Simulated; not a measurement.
# Ir2Rh: properties of a relaxed candidate, part 2 of 4

Aim: for this structure of Ir2Rh, compute bands, density of states and charges, tighten the relaxation, compute its phonons and repeat the electronic structure at other levels of theory.

DFT PBE, scalar-relativistic, plane waves, PAW. The steps go on from the part before.

## (3) Relaxing to 0.001 eV/Å, on the response runs' mesh and smearing

input.yaml reads:

```yaml
crystal:
  lattice:
    - [2.7398397551, 0.0, 0.0]
    - [-1.3699198775, 2.3727708302, 0.0]
    - [0.0, 0.0, 13.2879064706]
  atoms:
    - { symbol: Ir, position: [0.3333333333, 0.6666666667, 0.9170893327] }
    - { symbol: Ir, position: [0.3333333333, 0.6666666667, 0.5829106673] }
    - { symbol: Ir, position: [0.6666666667, 0.3333333333, 0.0829106673] }
    - { symbol: Ir, position: [0.6666666667, 0.3333333333, 0.4170893327] }
    - { symbol: Rh, position: [0.3333333333, 0.6666666667, 0.25] }
    - { symbol: Rh, position: [0.6666666667, 0.3333333333, 0.75] }
basis:
  ecutwfc: 420
kpoints:
  mp_grid: { grid: [18, 18, 4] }
hamiltonian:
  xc: pbe
scf:
  occupations: { method: fermi_dirac, width: 0.15 }
output:
  forces: true
  stress: true
  eigenvalues: true
relax:
  adjacent_minimum: "off"
  f_tol: 0.001
  max_steps: 60
  cell: { stress_tol: 0.01 }
```

Command:

```console
> dft run input.yaml --threads 1 --pin off --max-ram 2560MiB --backend cpu --events-out ev --progress --plain --runs-dir out
```

Output:

```text
Warning: RAYON_NUM_THREADS=1 ignored (pool sized by the plan → 1); use --threads N
band count auto-derived: 63 (N_el = 102.0; filled up to band 51; 62 by the electrons, moments and atoms)
Engine: dft, x86_64-unknown-linux-gnu
Pseudopotentials: kind: paw
Pseudopotential: Ir, paw, valence charge 17, recommended cutoff 420 eV (normal), Ir.paw
Pseudopotential: Rh, paw, valence charge 17, recommended cutoff 420 eV (normal), Rh.paw
Functional definition: PBE
  parameter kappa = 0.804
  parameter beta = 0.06672455060314922
  exchange = pbe_x(kappa = kappa, mu = beta*pi^2/3)
  correlation = pbe_c(beta = beta)
Crystal: 6 atoms, lattice volume = 86.385 Å³
Basis set: ecut = 420 eV, 1695 PW (Γ), exchange–correlation on 40×40×180 points (8 copies of the dense FFT grid, shifted against one another)
Bands: 63, of which v1, the nominal top of the filled ones, is band 51 counted from 1 (50 counted from 0)
Symmetry: 24 space group operations
Space group: P63/mmc (ITA 194), of the structure as read, at distance tolerance 4.4e-5 Å
k-points: 111 of 1296
Non-local potential: Ir, projectors of the file, l = 0: 3, l = 1: 2, l = 2: 2, l = 3: 1
Non-local potential: Rh, projectors of the file, l = 0: 3, l = 1: 2, l = 2: 2, l = 3: 1
PAW form: soft (Blöchl's): semilocal exchange-correlation on the pseudo side does not see the compensation charge
PAW one-centre angular grid: Ir, 590 points (default); XC on 64 Gauss nodes
PAW one-centre angular grid: Rh, 590 points (default); XC on 64 Gauss nodes
Initial density: superposition of atomic densities (neutral atoms: chi_scale 0, normalization atom), corrected by the library's trained network
Initial wavefunctions: pseudopotential atomic-orbital guess
Functional: x = pbe(κ = 0.804, μ = 0.2195149727645171), c = pbe(β = 0.06672455060314922)
SCF iter   1: F=—  HF=-60547.058229 eV  |F-HF|=—  |Δ(HF+E_count)|=         —  Δρ=1.02e-2  dr2=1.70e-1  ethr=1.77e-3  ⟨swp⟩=5.5  Hψ=22824  notcnv=0  defer=47
preconditioner: auto → Kerker (q_TF=auto, 2.805 Å⁻¹)  [metal: Δε(μ)=0.007 eV  Ē_g=7.620 eV  σ=0.150 eV  W_gap=0.01  n_scr=28 (ndim 8)  ℏωp=29.4 eV  f_vac=0.000  D(μ)=7.87/eV (n_scr^D=94)]
SCF iter   2: F=—  HF=-60547.063820 eV  |F-HF|=—  |Δ(HF+E_count)|=   5.59e-3  Δρ=5.57e-3  dr2=5.87e-2  ethr=1.67e-4  ⟨swp⟩=1.0  Hψ=8107  notcnv=0  defer=43
SCF iter   3: F=—  HF=-60547.065079 eV  |F-HF|=—  |Δ(HF+E_count)|=   1.26e-3  Δρ=6.96e-4  dr2=2.10e-3  ethr=5.76e-5  ⟨swp⟩=1.0  Hψ=6914  notcnv=0  defer=43
SCF iter   4: F=—  HF=-60547.064940 eV  |F-HF|=—  |Δ(HF+E_count)|=   1.38e-4  Δρ=2.30e-4  dr2=1.47e-4  ethr=2.06e-6  ⟨swp⟩=1.1  Hψ=6925  notcnv=0  defer=43
SCF iter   5: F=—  HF=-60547.064925 eV  |F-HF|=—  |Δ(HF+E_count)|=   1.56e-5  Δρ=6.88e-5  dr2=7.63e-6  ethr=1.44e-7  ⟨swp⟩=2.2  Hψ=9588  notcnv=0  defer=43
SCF iter   6: F=—  HF=-60547.065005 eV  |F-HF|=—  |Δ(HF+E_count)|=   8.08e-5  Δρ=1.94e-5  dr2=1.75e-7  ethr=7.48e-9  ⟨swp⟩=1.3  Hψ=7288  notcnv=0  defer=43
SCF iter   7: F=-60547.065005 eV  HF=-60547.065005 eV  |F-HF|=5.19e-9  |Δ(HF+E_count)|=   1.31e-8  Δρ=9.13e-6  dr2=1.82e-8  ethr=9.80e-11  ⟨swp⟩=7.4  Hψ=25257  notcnv=0
SCF 1 converged in 7 iterations: F = -60547.065005 eV  dr2 = 1.82e-8
relax step   1: F+E_penalty+E_count = -60547.06500547 eV  Δ(F+E_penalty+E_count) = +0.000e0 eV  max|allowed force component| = 3.969e-2 eV/Å  Δτ_max = 0.0000 Å  P = +0.941 GPa  Ω = 86.385 Å³  (7 SCF iters, dr2 threshold 1.00e-7 eV, accepted)
Crystal: 6 atoms, lattice volume = 87.093 Å³
Basis set: ecut = 420 eV, 1707 PW (Γ), exchange–correlation on 40×40×180 points (8 copies of the dense FFT grid, shifted against one another)
Initial density: handed on by an earlier stage of this run
Initial wavefunctions: those handed on with the density
iter 1 solved again at ethr=3.09e-6 eV; its pass at ethr=3.10e-3 eV (dr2=3.15e-3 eV) is discarded
SCF iter   1: F=—  HF=-60547.063170 eV  |F-HF|=—  |Δ(HF+E_count)|=         —  Δρ=1.20e-3  dr2=3.16e-3  ethr=3.09e-6  ⟨swp⟩=2.1  Hψ=27273  notcnv=0
preconditioner: auto → Kerker (q_TF=auto, 2.801 Å⁻¹)  [metal: Δε(μ)=0.003 eV  Ē_g=7.538 eV  σ=0.150 eV  W_gap=0.00  n_scr=28 (ndim 8)  ℏωp=29.2 eV  f_vac=0.000  D(μ)=8.09/eV (n_scr^D=94)]
SCF iter   2: F=—  HF=-60547.063042 eV  |F-HF|=—  |Δ(HF+E_count)|=   1.28e-4  Δρ=5.66e-4  dr2=9.48e-4  ethr=3.09e-6  ⟨swp⟩=1.0  Hψ=6993  notcnv=0
SCF iter   3: F=—  HF=-60547.062988 eV  |F-HF|=—  |Δ(HF+E_count)|=   5.41e-5  Δρ=9.99e-5  dr2=4.93e-5  ethr=9.30e-7  ⟨swp⟩=1.0  Hψ=6993  notcnv=0
SCF iter   4: F=—  HF=-60547.063066 eV  |F-HF|=—  |Δ(HF+E_count)|=   7.80e-5  Δρ=2.56e-5  dr2=1.71e-6  ethr=4.84e-8  ⟨swp⟩=1.0  Hψ=6994  notcnv=0
iter 5 did not close the SCF: its close was put off for the readings that it lacked (scf_convergence_deferred on its scf_iter line)
SCF iter   5: F=-60547.063066 eV  HF=-60547.063066 eV  |F-HF|=1.70e-7  |Δ(HF+E_count)|=   2.41e-7  Δρ=9.16e-6  dr2=2.02e-7  ethr=1.68e-9  ⟨swp⟩=1.8  Hψ=9347  notcnv=0
SCF iter   6: F=-60547.063066 eV  HF=-60547.063066 eV  |F-HF|=8.51e-10  |Δ(HF+E_count)|=   1.49e-8  Δρ=3.13e-6  dr2=4.36e-9  ethr=1.98e-10  ⟨swp⟩=2.1  Hψ=18894  notcnv=0
SCF 2 converged in 6 iterations: F = -60547.063066 eV  dr2 = 4.36e-9
relax step   2: F+E_penalty+E_count = -60547.06306590 eV  Δ(F+E_penalty+E_count) = +1.940e-3 eV  max|allowed force component| = 4.441e-2 eV/Å  Δτ_max = 0.0030 Å  P = -1.614 GPa  Ω = 87.093 Å³  energy of the carried Pulay correction = -3.976e-4 eV  (6 SCF iters, dr2 threshold 6.00e-7 eV, rejected (line search))
Crystal: 6 atoms, lattice volume = 86.647 Å³
iter 1 solved again at ethr=1.30e-6 eV; its pass at ethr=3.10e-3 eV (dr2=1.32e-3 eV) is discarded
SCF iter   1: F=—  HF=-60547.065749 eV  |F-HF|=—  |Δ(HF+E_count)|=         —  Δρ=7.47e-4  dr2=1.29e-3  ethr=1.30e-6  ⟨swp⟩=2.3  Hψ=27128  notcnv=0
preconditioner: auto → Kerker (q_TF=auto, 2.803 Å⁻¹)  [metal: Δε(μ)=0.005 eV  Ē_g=7.587 eV  σ=0.150 eV  W_gap=0.01  n_scr=28 (ndim 8)  ℏωp=29.3 eV  f_vac=0.000  D(μ)=8.01/eV (n_scr^D=94)]
SCF iter   2: F=—  HF=-60547.065699 eV  |F-HF|=—  |Δ(HF+E_count)|=   5.00e-5  Δρ=3.56e-4  dr2=3.83e-4  ethr=1.26e-6  ⟨swp⟩=1.0  Hψ=6993  notcnv=0
SCF iter   3: F=—  HF=-60547.065676 eV  |F-HF|=—  |Δ(HF+E_count)|=   2.29e-5  Δρ=6.10e-5  dr2=1.81e-5  ethr=3.75e-7  ⟨swp⟩=1.0  Hψ=6993  notcnv=0
SCF iter   4: F=—  HF=-60547.065757 eV  |F-HF|=—  |Δ(HF+E_count)|=   8.10e-5  Δρ=1.47e-5  dr2=6.89e-7  ethr=1.78e-8  ⟨swp⟩=1.0  Hψ=6996  notcnv=0
SCF iter   5: F=—  HF=-60547.065757 eV  |F-HF|=—  |Δ(HF+E_count)|=   4.66e-7  Δρ=4.83e-6  dr2=4.71e-8  ethr=6.76e-10  ⟨swp⟩=1.5  Hψ=7939  notcnv=0
SCF iter   6: F=—  HF=-60547.065757 eV  |F-HF|=—  |Δ(HF+E_count)|=   3.19e-9  Δρ=1.67e-6  dr2=1.85e-9  ethr=4.62e-11  ⟨swp⟩=1.2  Hψ=7028  notcnv=0
SCF iter   7: F=—  HF=-60547.065757 eV  |F-HF|=—  |Δ(HF+E_count)|=  2.91e-11  Δρ=3.50e-7  dr2=7.26e-11  ethr=1.81e-12  ⟨swp⟩=2.2  Hψ=9477  notcnv=0
SCF iter   8: F=—  HF=-60547.065757 eV  |F-HF|=—  |Δ(HF+E_count)|=    0.00e0  Δρ=1.63e-7  dr2=9.01e-12  ethr=1.00e-12  ⟨swp⟩=1.0  Hψ=6993  notcnv=0
SCF iter   9: F=-60547.065757 eV  HF=-60547.065757 eV  |F-HF|=0.00e0  |Δ(HF+E_count)|=  2.18e-11  Δρ=2.66e-8  dr2=8.30e-13  ethr=1.00e-12  ⟨swp⟩=4.9  Hψ=25548  notcnv=0
SCF 3 converged in 9 iterations: F = -60547.065757 eV  dr2 = 8.30e-13
relax step   3: F+E_penalty+E_count = -60547.06575749 eV  Δ(F+E_penalty+E_count) = -7.520e-4 eV  max|allowed force component| = 1.994e-3 eV/Å  Δτ_max = 0.0014 Å  P = -0.023 GPa  Ω = 86.647 Å³  energy of the carried Pulay correction = -1.474e-4 eV  (9 SCF iters, accepted)
[... 15 lines left out ...]
relax step   4: F+E_penalty+E_count = -60547.06576173 eV  Δ(F+E_penalty+E_count) = -4.249e-6 eV  max|allowed force component| = 9.833e-4 eV/Å  Δτ_max = 0.0001 Å  P = -0.006 GPa  Ω = 86.642 Å³  energy of the carried Pulay correction = -1.446e-4 eV  (7 SCF iters, dr2 threshold 5.62e-9 eV, accepted)
[... 15 lines left out ...]
relax step   5: F+E_penalty+E_count = -60547.06576307 eV  Δ(F+E_penalty+E_count) = -1.337e-6 eV  max|allowed force component| = 1.317e-5 eV/Å  Δτ_max = 0.0000 Å  P = +0.000 GPa  Ω = 86.640 Å³  energy of the carried Pulay correction = -1.435e-4 eV  (8 SCF iters, dr2 threshold 6.73e-10 eV, accepted)
Initial wavefunctions: pseudopotential atomic-orbital guess (no wavefunctions were taken with the density)
iter 1 solved again at ethr=5.43e-8 eV; its pass at ethr=3.10e-3 eV (dr2=5.54e-5 eV) is discarded
SCF iter   1: F=—  HF=-60547.065813 eV  |F-HF|=—  |Δ(HF+E_count)|=         —  Δρ=1.03e-4  dr2=2.03e-7  ethr=5.43e-8  ⟨swp⟩=3.2  Hψ=39442  notcnv=0
SCF iter   2: F=—  HF=-60547.065903 eV  |F-HF|=—  |Δ(HF+E_count)|=   9.03e-5  Δρ=5.25e-5  dr2=5.22e-8  ethr=1.99e-10  ⟨swp⟩=2.5  Hψ=12089  notcnv=0
SCF iter   3: F=—  HF=-60547.065908 eV  |F-HF|=—  |Δ(HF+E_count)|=   4.85e-6  Δρ=9.65e-7  dr2=3.73e-10  ethr=5.12e-11  ⟨swp⟩=1.0  Hψ=6993  notcnv=0
SCF iter   4: F=—  HF=-60547.065908 eV  |F-HF|=—  |Δ(HF+E_count)|=  7.42e-10  Δρ=2.52e-7  dr2=4.07e-11  ethr=1.00e-12  ⟨swp⟩=1.3  Hψ=7040  notcnv=0
SCF iter   5: F=—  HF=-60547.065908 eV  |F-HF|=—  |Δ(HF+E_count)|=  1.46e-11  Δρ=6.90e-8  dr2=4.09e-12  ethr=1.00e-12  ⟨swp⟩=1.0  Hψ=6993  notcnv=0
iter 6 did not close the SCF: its close was put off for the readings that it lacked (scf_convergence_deferred on its scf_iter line)
SCF iter   6: F=-60547.065908 eV  HF=-60547.065908 eV  |F-HF|=7.28e-12  |Δ(HF+E_count)|=  3.64e-11  Δρ=9.39e-9  dr2=1.67e-13  ethr=1.00e-12  ⟨swp⟩=1.0  Hψ=6993  notcnv=0
iter 7 did not close the SCF: its close was put off for the readings that it lacked (scf_convergence_deferred on its scf_iter line)
SCF iter   7: F=-60547.065908 eV  HF=-60547.065908 eV  |F-HF|=1.46e-11  |Δ(HF+E_count)|=  2.18e-11  Δρ=4.40e-9  dr2=3.33e-14  ethr=1.00e-12  ⟨swp⟩=1.0  Hψ=6993  notcnv=0
iter 8 did not close the SCF: its close was put off for the readings that it lacked (scf_convergence_deferred on its scf_iter line)
SCF iter   8: F=-60547.065908 eV  HF=-60547.065908 eV  |F-HF|=2.18e-11  |Δ(HF+E_count)|=  3.64e-11  Δρ=1.70e-9  dr2=1.10e-15  ethr=1.00e-12  ⟨swp⟩=1.0  Hψ=6993  notcnv=0
iter 9 did not close the SCF: its close was put off for the readings that it lacked (scf_convergence_deferred on its scf_iter line)
SCF iter   9: F=-60547.065908 eV  HF=-60547.065908 eV  |F-HF|=1.46e-11  |Δ(HF+E_count)|=  3.64e-11  Δρ=5.12e-10  dr2=1.56e-16  ethr=1.00e-12  ⟨swp⟩=1.0  Hψ=6993  notcnv=0
SCF iter  10: F=-60547.065908 eV  HF=-60547.065908 eV  |F-HF|=0.00e0  |Δ(HF+E_count)|=    0.00e0  Δρ=6.92e-11  dr2=3.85e-18  ethr=1.00e-12  ⟨swp⟩=1.5  Hψ=14747  notcnv=0
SCF 6 converged in 10 iterations: F = -60547.065908 eV  dr2 = 3.85e-18
relax step   6: F+E_penalty+E_count = -60547.06590792 eV  Δ(F+E_penalty+E_count) = -1.448e-4 eV  max|allowed force component| = 1.605e-5 eV/Å  Δτ_max = 0.0000 Å  P = -0.002 GPa  Ω = 86.640 Å³  stress off target by 2.99e-3 GPa  SCF on the basis re-selected at this cell (its energy is not comparable with the rows above)  (10 SCF iters)
basis re-selected at this cell: Δ(F+E_penalty+E_count) = -1.448e-4 eV, ΔP = -0.002 GPa vs the last step (what re-selecting the basis moved, of the pressure what is left beyond the Pulay correction that the steps carried, after the strain that the cell walked since its last selection, with what the two solves' SCF thresholds leave and, on support functions, any second-order correction that the steps lacked; it is no measure of the basis error at this ecutwfc). This SCF's stress stands 2.99e-3 GPa from its target on what of the cell is left free (relax.cell.stress_tol is 1.00e-2 GPa) and its largest allowed force component is 1.60e-5 eV/Å (relax.f_tol is 1.00e-3 eV/Å): within both
SCF converged after 10 iterations
Free energy (F): -60547.065908 eV
Harris-Foulkes:  -60547.065908 eV  (|F-HF|=0.00e0)
Internal energy: -60546.467584 eV  (E = F + TS)
E sigma→0 (E₀):  -60546.766746 eV
Entropy (-TS):   -0.598324 eV (-99.721 meV/atom)
Fermi energy:    23.860339 eV
--- Per-component energies (eV) ---
  E_band       = -577.119333
  E_kinetic    = 3634.574541
  E_local      = -7598.921231  (includes V_loc(G=0)·N_el)
  E_nonlocal   = 999.862909
  E_hartree    = 2806.126047
  E_xc         = -1514.205050
  E_vxc        = -1755.562774  (∫ρ·V_xc dr)
  E_paw        = -44067.204505  (= ΣΔE_a)
  E_vpaw       = -1469.326852  (= ΣTr[D̂ρ^β])
  E_aug_tail   = 0.001982  (compensation charges beyond the density's cutoff)
  E_ewald      = -14806.702277
  E_smearing   = -0.598324  (= −TS)
  E_closure    = -0.000000  (closes the sum)
  Σ components = -60547.065908   (vs F -60547.065908, Δ=0.00e0)
--- Forces (eV/Å), atoms counted from 1 ---
  atom   1  Ir     0.00000000     0.00000000    -0.00001605
  atom   2  Ir    -0.00000000     0.00000000     0.00001605
  atom   3  Ir     0.00000000    -0.00000000     0.00001605
  atom   4  Ir     0.00000000    -0.00000000    -0.00001605
  atom   5  Rh     0.00000000     0.00000000     0.00000000
  atom   6  Rh    -0.00000000    -0.00000000     0.00000000
  max |Σ_I F_I| component: 3.70e-17 eV/Å
--- Stress (GPa, compression-positive) ---
       -0.002994       0.000000       0.000000
        0.000000      -0.002994       0.000000
        0.000000       0.000000      -0.000264
  P = ⅓ Tr σ = -0.0021 GPa (-0.021 kbar)
--- Band table (eV; the first three rows and the last of 111) ---
  k-point 0: bands = ["-68.9360", "-68.9360", "-68.9034", "-68.9033", "-55.0140", "-55.0140", "-26.0284", "-26.0121", "-25.6448", "-25.6251", "-25.5379", "-25.5379", "-25.5376", "-25.5376", "-25.4806", "-25.4806", "-25.4802", "-25.4802", "-22.9444", "-22.9407", "-22.6260", "-22.6260", "-22.6260", "-22.6260", "13.6474", "14.1869", "15.3719", "15.9609", "17.1378", "17.5068", "19.8431", "20.0864", "20.0864", "20.2252", "20.2949", "20.2949", "20.3143", "20.3143", "20.4134", "20.4408", "20.4408", "20.9344", "20.9344", "20.9406", "21.0144", "21.1464", "21.1464", "21.7452", "21.7452", "22.7251", "22.7251", "22.7792", "22.7792", "23.6585", "23.7786", "23.7786", "24.0597", "24.0597", "24.1313", "24.1313", "31.3167", "35.4785", "35.8648"]
  k-point 1: bands = ["-68.9360", "-68.9360", "-68.9034", "-68.9033", "-55.0140", "-55.0140", "-26.0261", "-26.0146", "-25.6418", "-25.6279", "-25.5379", "-25.5379", "-25.5376", "-25.5376", "-25.4806", "-25.4806", "-25.4803", "-25.4803", "-22.9439", "-22.9412", "-22.6260", "-22.6260", "-22.6260", "-22.6260", "13.7055", "14.0740", "15.4986", "15.9017", "17.1885", "17.4524", "19.8530", "20.1088", "20.1088", "20.2502", "20.2502", "20.2546", "20.2758", "20.3340", "20.3340", "20.4290", "20.4290", "20.5035", "20.9649", "20.9649", "21.1163", "21.1163", "21.7807", "21.8376", "21.8376", "22.3958", "22.3958", "23.1063", "23.1063", "23.3666", "23.6693", "23.6693", "24.0922", "24.0922", "24.1318", "24.1318", "31.7110", "34.1246", "37.0166"]
  k-point 2: bands = ["-68.9360", "-68.9360", "-68.9034", "-68.9034", "-55.0140", "-55.0140", "-26.0204", "-26.0204", "-25.6348", "-25.6348", "-25.5377", "-25.5377", "-25.5377", "-25.5377", "-25.4804", "-25.4804", "-25.4804", "-25.4804", "-22.9425", "-22.9425", "-22.6260", "-22.6260", "-22.6260", "-22.6260", "13.8660", "13.8660", "15.7303", "15.7303", "17.3183", "17.3183", "19.9598", "19.9598", "20.1703", "20.1703", "20.1703", "20.1703", "20.3792", "20.3792", "20.3831", "20.3831", "20.3831", "20.3831", "21.0414", "21.0414", "21.0414", "21.0414", "22.0757", "22.0757", "22.0757", "22.0757", "22.6489", "22.6489", "23.4233", "23.4233", "23.4233", "23.4233", "24.1241", "24.1241", "24.1241", "24.1241", "32.7378", "32.7378", "37.3387"]
  k-point 110: bands = ["-68.8772", "-68.8772", "-68.8772", "-68.8772", "-54.9488", "-54.9488", "-25.9529", "-25.9529", "-25.9474", "-25.9474", "-25.9439", "-25.9439", "-25.8273", "-25.8273", "-25.6837", "-25.6837", "-25.6775", "-25.6775", "-22.9436", "-22.9436", "-22.9411", "-22.9411", "-22.8855", "-22.8855", "17.8402", "17.8402", "18.2049", "18.2049", "18.3796", "18.3796", "18.6858", "18.6858", "18.9777", "18.9777", "19.3981", "19.3981", "20.0361", "20.0361", "20.2262", "20.2262", "20.4176", "20.4176", "21.6603", "21.6603", "21.8689", "21.8689", "23.5738", "23.5738", "23.7992", "23.7992", "24.0264", "24.0264", "24.1918", "24.1918", "28.6590", "28.6590", "29.4195", "29.4195", "30.5226", "30.5226", "30.9609", "30.9609", "32.3582"]
--- Relaxed structure (5 steps of the walk, 4 accepted, 1 SCFs on fresh bases) ---
  F+E_penalty+E_count = -60547.06590792 eV   max|allowed force component| = 1.605e-5 eV/Å   (the final SCF, on the basis selected at the relaxed cell)
  cell:  # Å, volume = 86.6399 Å³
    - [2.7433406753732146, -2.8904443951349752e-11, 0.0]
    - [-1.3716703376615753, 2.375802716122815, 0.0]
    - [0.0, 0.0, 13.293144438876464]
  atoms:
    - { symbol: Ir, position: [0.3333333333333333, 0.6666666666666667, 0.9169780044000858] }
    - { symbol: Ir, position: [0.3333333333333333, 0.6666666666666667, 0.5830219955999141] }
    - { symbol: Ir, position: [0.6666666666666666, 0.3333333333333333, 0.0830219955999141] }
    - { symbol: Ir, position: [0.6666666666666666, 0.3333333333333333, 0.41697800440008576] }
    - { symbol: Rh, position: [0.3333333333333333, 0.6666666666666667, 0.24999999999999997] }
    - { symbol: Rh, position: [0.6666666666666666, 0.3333333333333333, 0.7499999999999999] }
```

It took 4.3 min on 1 thread of AMD EPYC 7R43 (Zen 3), shared host; peak memory 0.74 GiB.

Relaxation path:

```
step  energy from step 1 (eV/cell)  largest force component (eV/Å)  pressure (GPa)  volume (Å³)
   1                        0.0000                          0.0397            0.94        86.38
   2                        0.0019                          0.0444           -1.61        87.09
   3                       -0.0008                          0.0020           -0.02        86.65
   4                       -0.0008                          0.0010           -0.01        86.64
   5                       -0.0008                          0.0000            0.00        86.64
   6                       -0.0009                          0.0000            0.00        86.64
```

Step 1 is the start. Step 6 repeats the geometry before it on a plane-wave basis chosen anew for that cell, so its energy need not be comparable with the rows above. Step 2 was tried and not accepted.

|  | before | after | change |
| --- | --- | --- | --- |
| a (Å) | 2.740 | 2.743 | +0.1 % |
| b (Å) | 2.740 | 2.743 | +0.1 % |
| c (Å) | 13.288 | 13.293 | 0.0 % |
| volume (Å³/atom) | 14.40 | 14.44 | +0.3 % |
| shortest distance (Å) | 2.712 | 2.717 | +0.2 % |
| space group (0.01 Å) | P6_3/mmc | P6_3/mmc | same |

Forces and stress were held to the start's 24 operations: a distortion of lower symmetry was not tested.

[end of part 2 of 4]
